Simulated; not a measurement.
# Zr3Sb4: from a guess to a relaxed structure, part 4 of 4

Where does this trial cell of Zr3Sb4 go when cell and atoms are let free?

DFT PBE, scalar-relativistic, plane waves, PAW. The steps go on from the part before.

## Step 6: What came out

This closing draws on all 4 parts. Changes of volume or cell count from the first structure of part 1.

```
                              quantity                                                                       value
symmetry at the end (tolerance 0.05 Å)                                                 space group P-4m2 (No. 115)
                     conventional cell  a = 4.624 Å, b = 4.624 Å, c = 10.642 Å, α = 90.00°, β = 90.00°, γ = 90.00°
                                volume                                                               32.50 Å³/atom
              energy over the elements                                                               -0.05 eV/atom
                       gap on the mesh                                                                none (metal)
```

**Reading.** The space group P-4m2 (No. 115) is kept, and the volume per atom grows by 18.1 % from the first guess. The formation energy of this structure is too near zero to say whether it is bound against the elements. No finished test with a distortion of lower symmetry is shown, so the end may be a saddle point. The runs treat Sb without spin-orbit coupling. Other magnetic orders were not searched.

Wall time of the runs with 7 atoms in the input, where recorded: PBE single point (2 runs), 26 to 83 s each; PBE cell relaxation (2 runs), 6.2 to 8.5 min each. They ran on one thread of Intel Xeon at 2.5 GHz (Skylake/Cascade Lake). Each time covers all that its run computed. The hosts were shared, so the times are rough. The program was a development build.
